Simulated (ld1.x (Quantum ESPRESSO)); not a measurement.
# A TM potential for Yb, from input to tests

Task: generate the file, and judge it by its errors in other configurations, its logarithmic derivatives, its ghosts and its cutoff.

Method: ld1.x (Quantum ESPRESSO) 7.5, PBEsol, scalar-relativistic.

## Step 1: The design

The settings as typed:

```json
{"element": "ytterbium (Yb, Z = 70)", "type": "norm-conserving Troullier–Martins (Kleinman–Bylander form)", "frozen core": "[Xe]", "valence charge": "16", "reference configuration": "4f13.5 5d0.5 6s2 6p0", "partial waves": "6p (bound, empty): rc 3.70 bohr; 5d (bound): rc 3.10 bohr; 4f (bound): rc 1.05 bohr; 6s (bound): rc 2.80 bohr", "local potential": "the s channel", "core correction": "not asked for"}
```

## Step 2: The generation run

Yb.in reads:

```
 &input
   title='Yb', zed=70., rel=1, dft='PBESOL', iswitch=3,
   config='[Xe] 4f13.5 5d0.5 6s2 6p0',
   nld=4, rlderiv=4.00, eminld=-2.0, emaxld=5.0, deld=0.02
 /
 &inputp
   pseudotype=2, tm=.true., lloc=0,
   nlcc=.false.,
   file_pseudopw='Yb.UPF', file_wfcaegen='ae.wfc', file_wfcncgen='nc.wfc', file_beta='beta', file_chi='chi'
 /
4
6P  2  1   0.00   0.00  3.70  3.70  0.0
5D  3  2   0.50   0.00  3.10  3.10  0.0
4F  4  3  13.50   0.00  1.05  1.05  0.0
6S  1  0   2.00   0.00  2.80  2.80  0.0
 &test
   configts(1)='4f13.5 5d0.5 6s2 6p0'
 /
```

Command:

```bash
$ ld1.x < Yb.in > Yb.out
```

Output in Yb.out (without the banner and most projector matrices):

```text
     Program LD1 v.7.5
     --------------------------- All-electron run ----------------------------

     Yb
     scalar relativistic calculation

     atomic number is 70.00
     dft =PBESOL   lsd =0 sic =0 latt =0  beta=0.20 tr2=1.0E-14
     Exchange-correlation= PBESOL
                           (   1   4  10   8   0   0   0)
     mesh =1269 r(mesh) =  99.63413 a.u. xmin = -7.00 dx = 0.01250
     1 Ry =  13.60569312 eV, c = 137.03599908

     n l     nl                  e(Ry)          e(Ha)          e(eV)
     1 0     1S 1( 2.00)     -4499.9893     -2249.9947    -61225.4739
     2 0     2S 1( 2.00)      -762.6513      -381.3257    -10376.4002
     2 1     2P 1( 6.00)      -672.2163      -336.1081     -9145.9686
     3 0     3S 1( 2.00)      -172.1110       -86.0555     -2341.6890
     3 1     3P 1( 6.00)      -144.8561       -72.4280     -1970.8674
     4 0     4S 1( 2.00)       -34.0622       -17.0311      -463.4398
     4 1     4P 1( 6.00)       -25.1122       -12.5561      -341.6693
     3 2     3D 1(10.00)      -111.6726       -55.8363     -1519.3830
     5 0     5S 1( 2.00)        -4.2077        -2.1038       -57.2486
     5 1     5P 1( 6.00)        -2.1566        -1.0783       -29.3420
     4 2     4D 1(10.00)       -13.3378        -6.6689      -181.4705
     4 3     4F 1(13.50)        -0.4635        -0.2318        -6.3068
     5 2     5D 1( 0.50)        -0.0965        -0.0483        -1.3133
     6 0     6S 1( 2.00)        -0.3182        -0.1591        -4.3294
     6 1     6P 1( 0.00)        -0.0915        -0.0457        -1.2448

     final scf error:  5.8E-15 reached in  40 iterations

     Etot =  -28110.739660 Ry,  -14055.369830 Ha, -382466.097272 eV

     Ekin =   30636.277745 Ry,   15318.138873 Ha,  416827.793435 eV
     Encl =  -69194.790892 Ry,  -34597.395446 Ha, -941443.090588 eV
     Eh   =   11024.190430 Ry,    5512.095215 Ha,  149991.751921 eV
     Exc  =    -576.416943 Ry,    -288.208472 Ha,   -7842.552040 eV

     normalization and overlap integrals

     s(1S/1S) =  1.000000  <r> =   0.0197  <r2> =    0.0005  r(max) =   0.0123
     s(2S/2S) =  1.000000  <r> =   0.0834  <r2> =    0.0082  r(max) =   0.0708
     s(2P/2P) =  1.000000  <r> =   0.0742  <r2> =    0.0067  r(max) =   0.0572
     s(3S/3S) =  1.000000  <r> =   0.2168  <r2> =    0.0537  r(max) =   0.1997
     s(3P/3P) =  1.000000  <r> =   0.2163  <r2> =    0.0542  r(max) =   0.1972
     s(4S/4S) =  1.000000  <r> =   0.4878  <r2> =    0.2687  r(max) =   0.4557
     s(4P/4P) =  1.000000  <r> =   0.5181  <r2> =    0.3055  r(max) =   0.4790
     s(3D/3D) =  1.000000  <r> =   0.1961  <r2> =    0.0451  r(max) =   0.1595
     s(5S/5S) =  1.000000  <r> =   1.2001  <r2> =    1.6236  r(max) =   1.0661
     s(5P/5P) =  1.000000  <r> =   1.4331  <r2> =    2.3450  r(max) =   1.2232
     s(4D/4D) =  1.000000  <r> =   0.5595  <r2> =    0.3636  r(max) =   0.4912
     s(4F/4F) =  1.000000  <r> =   0.7630  <r2> =    0.7940  r(max) =   0.4790
     s(5D/5D) =  1.000000  <r> =   3.2228  <r2> =   13.5139  r(max) =   1.9426
     s(6S/6S) =  1.000000  <r> =   3.7777  <r2> =   16.2830  r(max) =   3.1629
     s(6P/6P) =  1.000000  <r> =   5.5432  <r2> =   35.7939  r(max) =   4.4327

     ------------------------ End of All-electron run ------------------------

     --------------------- Generating NC pseudopotential ---------------------

      Generating local pot.: lloc=0, matching radius rcloc =   2.8000

      Wfc   6P  rcut= 3.675  Using Troullier-Martins method

      Wfc   5D  rcut= 3.085  Using Troullier-Martins method

      Wfc   4F  rcut= 1.053  Using Troullier-Martins method

     ------------------- End of pseudopotential generation -------------------

     [... the all-electron block is printed once more ...]


     Computing logarithmic derivative in   3.98594

       Warning: n=4, l=3 expected 0 nodes, found 1
       Setting wfc to zero for this iteration
       (This warning will only be printed once per wavefunction)

     Message from routine run_pseudo:
     Warning: convergence not achieved
     Computing logarithmic derivative in   3.98594
     Computing the partial wave expansion
       no projector for channel:   0
     R is outside the sphere for l=    1 j= 0.00
     R is outside the sphere for l=    2 j= 0.00
     R is outside the sphere for l=    3 j= 0.00

     ---------------------- Testing the pseudopotential ----------------------

     Yb
     scalar relativistic calculation

     atomic number is 70.00   valence charge is 16.00
     dft =PBESOL   lsd =0 sic =0 latt =0  beta=0.20 tr2=1.0E-14
     mesh =1269 r(mesh) =  99.63413 xmin = -7.00 dx = 0.01250

     n l     nl             e AE (Ry)        e PS (Ry)    De AE-PS (Ry)
     4 3     4F   1(13.50)       -0.46354       -0.46352       -0.00002
     3 2     5D   1( 0.50)       -0.09653       -0.09653       -0.00000
     1 0     6S   1( 2.00)       -0.31821       -0.31821        0.00000
     2 1     6P   1( 0.00)       -0.09149       -0.09149       -0.00000

     eps = 4.9E-11  iter =201

     Etot =  -28110.739660 Ry,  -14055.369830 Ha, -382466.097272 eV
     Etotps =  -237.501644 Ry,    -118.750822 Ha,   -3231.374491 eV

     Ekin =     552.553124 Ry,     276.276562 Ha,    7517.868235 eV
     Encl =    -418.655337 Ry,    -209.327669 Ha,   -5696.096042 eV
     Ehrt =     239.841696 Ry,     119.920848 Ha,    3263.212511 eV
     Ecxc =     -30.198514 Ry,     -15.099257 Ha,    -410.871720 eV
     Epseu=    -581.042612 Ry,    -290.521306 Ha,   -7905.487475 eV

     ---------------------- End of pseudopotential test ----------------------
```

Wall time 3.8 s (1 thread of Neoverse-V2, shared host). This counts the later configuration tests of the new file too.

Partial waves on a coarse radial grid (AE all-electron, PS pseudo):

```tsv
r (bohr)	6p AE	6p PS	5d AE	5d PS
0.185	-0.0598	0.0013	0.0807	0.0031
0.370	0.0981	0.0053	-0.1991	0.0234
0.555	0.0400	0.0120	-0.1493	0.0721
0.740	-0.0858	0.0214	0.0433	0.1508
0.925	-0.1638	0.0337	0.2275	0.2501
1.110	-0.1819	0.0488	0.3653	0.3540
1.295	-0.1566	0.0670	0.4573	0.4457
1.480	-0.1059	0.0884	0.5136	0.5136
1.665	-0.0428	0.1128	0.5440	0.5539
1.850	0.0241	0.1403	0.5566	0.5699
2.035	0.0896	0.1708	0.5573	0.5686
2.220	0.1511	0.2036	0.5504	0.5574
2.405	0.2072	0.2383	0.5387	0.5419
2.590	0.2573	0.2738	0.5243	0.5252
2.775	0.3014	0.3089	0.5083	0.5084
2.960	0.3396	0.3424	0.4914	0.4914
3.145	0.3721	0.3728	0.4740	0.4740
3.330	0.3991	0.3992	0.4562	0.4562
3.515	0.4209	0.4209	0.4382	0.4382
3.700	0.4379	0.4379	0.4202	0.4202
3.885	0.4505	0.4505	0.4022	0.4022
4.070	0.4590	0.4590	0.3842	0.3842
4.255	0.4639	0.4639	0.3665	0.3665
4.440	0.4655	0.4655	0.3490	0.3490
4.625	0.4642	0.4642	0.3318	0.3318
4.810	0.4604	0.4604	0.3150	0.3150
```

## Step 3: Testing the new file in other configurations

Yb.test.in reads:

```
 &input
   title='Yb', zed=70., rel=1, dft='PBESOL', iswitch=2,
   config='[Xe] 4f13.5 5d0.5 6s2 6p0'
 /
 &test
   file_pseudo='Yb.UPF', nconf=8,
   configts(1)='4f13.5 5d0.5 6s2 6p0',
   configts(2)='4f14 5d0 6s2 6p0',
   configts(3)='4f14 5d0 6s1 6p0',
   configts(4)='4f14 5d0 6s0 6p0',
   configts(5)='4f14 5d1 6s1 6p0',
   configts(6)='4f13 5d1 6s2 6p0',
   configts(7)='4f14 5d0 6s1.5 6p0',
   configts(8)='4f14 5d0 6s0 6p2'
 /
```

Command:

```bash
$ ld1.x < Yb.test.in > Yb.test.out
```

Yb.test.out, the pseudopotential blocks, each with the warnings that came before it:

```text
     Warning: convergence not achieved
     Warning: n=4, l=3 expected 0 nodes, found 1
     ---------------------- Testing the pseudopotential ----------------------

     Yb
     scalar relativistic calculation

     atomic number is 70.00   valence charge is 16.00
     dft =PBESOL   lsd =0 sic =0 latt =0  beta=0.20 tr2=1.0E-14
     mesh =1269 r(mesh) =  99.63413 xmin = -7.00 dx = 0.01250

     n l     nl             e AE (Ry)        e PS (Ry)    De AE-PS (Ry)
     4 3     4F   1(13.50)       -0.46354       -0.46352       -0.00002
     3 2     5D   1( 0.50)       -0.09653       -0.09653       -0.00000
     1 0     6S   1( 2.00)       -0.31821       -0.31821        0.00000
     2 1     6P   1( 0.00)       -0.09149       -0.09149       -0.00000

     eps = 1.6E-11  iter =201

     Etot =  -28110.739660 Ry,  -14055.369830 Ha, -382466.097272 eV
     Etotps =  -237.501645 Ry,    -118.750822 Ha,   -3231.374492 eV

     Ekin =     552.553124 Ry,     276.276562 Ha,    7517.868234 eV
     Encl =    -418.655337 Ry,    -209.327669 Ha,   -5696.096042 eV
     Ehrt =     239.841696 Ry,     119.920848 Ha,    3263.212512 eV
     Ecxc =     -30.198514 Ry,     -15.099257 Ha,    -410.871720 eV
     Epseu=    -581.042612 Ry,    -290.521306 Ha,   -7905.487475 eV

     ---------------------- End of pseudopotential test ----------------------

     Warning: convergence not achieved
     ---------------------- Testing the pseudopotential ----------------------

     Yb
     [...]
     n l     nl             e AE (Ry)        e PS (Ry)    De AE-PS (Ry)
     4 3     4F   1(14.00)       -0.22488       -0.12124       -0.10363  !
     3 2     5D   1( 0.00)       -0.04986       -0.04626       -0.00360
     1 0     6S   1( 2.00)       -0.28930       -0.29244        0.00314
     2 1     6P   1( 0.00)       -0.07968       -0.08282        0.00314

     eps = 4.4E-11  iter =201

     Etot =  -28110.876065 Ry,  -14055.438033 Ha, -382467.953163 eV
     Etotps =  -237.609356 Ry,    -118.804678 Ha,   -3232.839986 eV
     dEtot_ae =      -0.136405 Ry
     dEtot_ps =      -0.107712 Ry,   Delta E=      -0.028694 Ry

     [...]
     ---------------------- End of pseudopotential test ----------------------

     Warning: convergence not achieved
     ---------------------- Testing the pseudopotential ----------------------

     Yb
     [...]
     n l     nl             e AE (Ry)        e PS (Ry)    De AE-PS (Ry)
     4 3     4F   1(14.00)       -0.72019       -0.59955       -0.12064  !
     3 2     5D   1( 0.00)       -0.47562       -0.46527       -0.01035  !
     1 0     6S   1( 1.00)       -0.68059       -0.68184        0.00125
     2 1     6P   1( 0.00)       -0.40311       -0.40871        0.00560  !

     eps = 9.7E-10  iter =201

     Etot =  -28110.395071 Ry,  -14055.197535 Ha, -382461.408896 eV
     Etotps =  -237.125382 Ry,    -118.562691 Ha,   -3226.255179 eV
     dEtot_ae =       0.344589 Ry
     dEtot_ps =       0.376263 Ry,   Delta E=      -0.031673 Ry

     [...]
     ---------------------- End of pseudopotential test ----------------------

     ---------------------- Testing the pseudopotential ----------------------

     Yb
     [...]
     n l     nl             e AE (Ry)        e PS (Ry)    De AE-PS (Ry)
     4 3     4F   1(14.00)       -1.29810       -1.15220       -0.14590  !
     3 2     5D   1( 0.00)       -0.97780       -0.93873       -0.03907  !
     1 0     6S   1( 0.00)       -1.10689       -1.07327       -0.03362  !
     2 1     6P   1( 0.00)       -0.75592       -0.73783       -0.01809  !

     eps = 1.5E-15  iter =  9

     Etot =  -28109.503842 Ry,  -14054.751921 Ha, -382449.283110 eV
     Etotps =  -236.245552 Ry,    -118.122776 Ha,   -3214.284487 eV
     dEtot_ae =       1.235818 Ry
     dEtot_ps =       1.256092 Ry,   Delta E=      -0.020274 Ry

     [...]
     ---------------------- End of pseudopotential test ----------------------

     Warning: convergence not achieved
     ---------------------- Testing the pseudopotential ----------------------

     Yb
     [...]
     n l     nl             e AE (Ry)        e PS (Ry)    De AE-PS (Ry)
     4 3     4F   1(14.00)       -0.20610       -0.10045       -0.10565  !
     3 2     5D   1( 1.00)       -0.05172       -0.05226        0.00054
     1 0     6S   1( 1.00)       -0.29221       -0.29792        0.00570  !
     2 1     6P   1( 0.00)       -0.09111       -0.09602        0.00491

     eps = 8.8E-10  iter =201

     Etot =  -28110.635980 Ry,  -14055.317990 Ha, -382464.686638 eV
     Etotps =  -237.363233 Ry,    -118.681617 Ha,   -3229.491310 eV
     dEtot_ae =       0.103680 Ry
     dEtot_ps =       0.138411 Ry,   Delta E=      -0.034732 Ry

     [...]
     ---------------------- End of pseudopotential test ----------------------

     Warning: convergence not achieved
     ---------------------- Testing the pseudopotential ----------------------

     Yb
     [...]
     n l     nl             e AE (Ry)        e PS (Ry)    De AE-PS (Ry)
     4 3     4F   1(13.00)       -0.70865       -0.85134        0.14269  !
     3 2     5D   1( 1.00)       -0.13816       -0.14860        0.01044  !
     1 0     6S   1( 2.00)       -0.33745       -0.33464       -0.00282
     2 1     6P   1( 0.00)       -0.09670       -0.09220       -0.00449

     eps = 1.4E-10  iter =201

     Etot =  -28110.504244 Ry,  -14055.252122 Ha, -382462.894282 eV
     Etotps =  -237.235363 Ry,    -118.617681 Ha,   -3227.751540 eV
     dEtot_ae =       0.235415 Ry
     dEtot_ps =       0.266282 Ry,   Delta E=      -0.030867 Ry

     [...]
     ---------------------- End of pseudopotential test ----------------------

     Warning: convergence not achieved
     ---------------------- Testing the pseudopotential ----------------------

     Yb
     [...]
     n l     nl             e AE (Ry)        e PS (Ry)    De AE-PS (Ry)
     4 3     4F   1(14.00)       -0.46090       -0.34896       -0.11194  !
     3 2     5D   1( 0.00)       -0.25102       -0.24478       -0.00624  !
     1 0     6S   1( 1.50)       -0.47935       -0.48237        0.00301
     2 1     6P   1( 0.00)       -0.23492       -0.23963        0.00470

     eps = 8.3E-11  iter =201

     Etot =  -28110.684551 Ry,  -14055.342275 Ha, -382465.347472 eV
     Etotps =  -237.416201 Ry,    -118.708100 Ha,   -3230.211971 eV
     dEtot_ae =       0.055109 Ry
     dEtot_ps =       0.085444 Ry,   Delta E=      -0.030334 Ry

     [...]
     ---------------------- End of pseudopotential test ----------------------

     ---------------------- Testing the pseudopotential ----------------------

     Yb
     [...]
     n l     nl             e AE (Ry)        e PS (Ry)    De AE-PS (Ry)
     4 3     4F   1(14.00)       -0.44787       -0.33097       -0.11689  !
     3 2     5D   1( 0.00)       -0.20016       -0.18562       -0.01454  !
     1 0     6S   1( 0.00)       -0.40734       -0.40210       -0.00525  !
     2 1     6P   1( 2.00)       -0.17145       -0.17174        0.00029

     eps = 4.2E-15  iter = 12

     Etot =  -28110.430673 Ry,  -14055.215337 Ha, -382461.893293 eV
     Etotps =  -237.168316 Ry,    -118.584158 Ha,   -3226.839321 eV
     dEtot_ae =       0.308987 Ry
     dEtot_ps =       0.333329 Ry,   Delta E=      -0.024342 Ry

     [...]
     ---------------------- End of pseudopotential test ----------------------
```

Energies count from the reference configuration 4f13.5 5d0.5 6s2 6p0; the error is all-electron less pseudo. A star marks tests that logged a warning.

| valence configuration | charge | ΔE all-electron (eV) | error AE − PS (meV) |
| --- | --- | --- | --- |
| 4f14 5d0 6s2 6p0 * | 0 | -1.856 | -390 |
| 4f14 5d0 6s1 6p0 * | +1 | 4.688 | -431 |
| 4f14 5d0 6s0 6p0 | +2 | 16.814 | -276 |
| 4f14 5d1 6s1 6p0 * | 0 | 1.411 | -473 |
| 4f13 5d1 6s2 6p0 * | 0 | 3.203 | -420 |
| 4f14 5d0 6s1.5 6p0 * | +0.5 | 0.750 | -413 |
| 4f14 5d0 6s0 6p2 | 0 | 4.204 | -331 |

## Step 4: Logarithmic derivatives

Taken from the files of the generation run. The phase is arctan(r·u′/u) with u = r·R, unwrapped, with energies in Ry. A pole is an energy at which the radial function vanishes at the test radius. The pseudo phase is shifted by a multiple of π to meet the all-electron one at the reference energy. Levels narrower than the energy grid can be missing from the poles. The last column is the largest difference on the grid between −1 and +1 Ry.

| channel | radius (bohr) | reference (Ry) | poles AE | poles PS | window around the reference with phases within 0.05 rad (Ry) | largest difference near zero (rad) |
| --- | --- | --- | --- | --- | --- | --- |
| s | 3.99 | -0.32 | 0.31, 3.89 | 0.30, 2.99 | below 1.1 | 0.021 |
| p | 3.99 | -0.09 | 1.07, 4.92 | 0.97, 4.05 | below 1.4 | 0.022 |
| d | 3.99 | -0.10 | 0.13, 2.55 | 0.14, 2.95 | below 0.7 | 0.114 |
| f | 3.99 | -0.46 | -0.47, 1.91, 4.91 | -0.47, 2.44 | below 0.4 | 0.487 |

Phases (rad) along the scan:

```tsv
E (Ry)	f AE	f PS	s AE	s PS
-2.00	1.409	1.409	1.363	1.363
-1.52	1.391	1.391	1.316	1.315
-1.04	1.364	1.365	1.209	1.208
-0.56	1.314	1.317	0.660	0.658
-0.08	-1.892	-1.884	-1.326	-1.327
0.40	-2.102	-2.059	-1.599	-1.605
0.88	-3.359	-2.872	-1.728	-1.750
1.36	-4.482	-4.295	-1.926	-2.068
1.84	-4.693	-4.585	-2.991	-4.072
2.32	-4.815	-4.693	-4.358	-4.561
2.80	-5.015	-4.763	-4.571	-4.681
3.28	-6.640	-4.833	-4.652	-4.760
3.76	-7.631	-4.949	-4.701	-4.868
4.24	-7.771	-5.358	-4.740	-5.450
4.72	-7.835	-7.219	-4.780	-7.582
```

## Step 5: Cutoff and ghost test in a Bessel basis

A separate test, outside the generator: the pseudo-atom's Hamiltonian at the reference potential is diagonalised in spherical Bessel functions j_l(qr) that vanish at 20 bohr, with q² up to the cutoff.

All-electron valence levels (Ry): 6p -0.0915, 5d -0.0965, 4f -0.4635, 6s -0.3182. The lowest levels of each channel (Ry) by cutoff; the last column sums, over occupied levels, occupation times the distance from the level at 400 Ry. A positive value at high cutoff is not a bound level.

```tsv
cutoff (Ry)	p #1	d #1	f #1	s #1	Σ f·Δε (mRy)
8	-0.0914	-0.0319	0.0963	-0.3167	7585.3
18	-0.0915	-0.0962	0.0963	-0.3181	7550.3
35	-0.0915	-0.0965	0.0963	-0.3182	7550.0
55	-0.0915	-0.0965	0.0963	-0.3182	7550.0
90	-0.0915	-0.0965	0.0963	-0.3182	7550.0
140	-0.0915	-0.0965	0.0963	-0.3182	7550.0
230	-0.0915	-0.0965	-0.3311	-0.3182	1779.8
400	-0.0915	-0.0965	-0.4629	-0.3182	0.0
```

The sum stays within 10 mRy only somewhere over 300 Ry and within 1 mRy only somewhere over 300 Ry. The sum leaves out empty levels, which can need more. Ghost test: no level below the all-electron spectrum of its channel (p, d, f, s tested).

## Step 6: Outcome

| quantity | value |
| --- | --- |
| cutoffs for 10 and 1 mRy, occupied levels | over 300 Ry and over 300 Ry |
| bound ghosts | none found |
| largest test error (AE − PS) | -473 meV, for 4f14 5d1 6s1 6p0 (one of 6 tests with a warning) |
| largest phase difference near zero energy, channels read | 0.487 rad |

What this shows: The worst unpolarised test, 4f14 5d1 6s1 6p0, is off by 473 meV on 1.4 eV; by total energies transferability rates as poor. It counts as very hard, with over 300 Ry needed at the looser tolerance. The slowest occupied level is 4f: taken alone it needs over 300 Ry to come within 1 mRy, against 18 Ry for 5d. It is free of bound ghosts as far as tested. Of the channels read, f scatters worst near zero energy, by up to 0.49 rad. All of this concerns the isolated atom, not yet a solid.
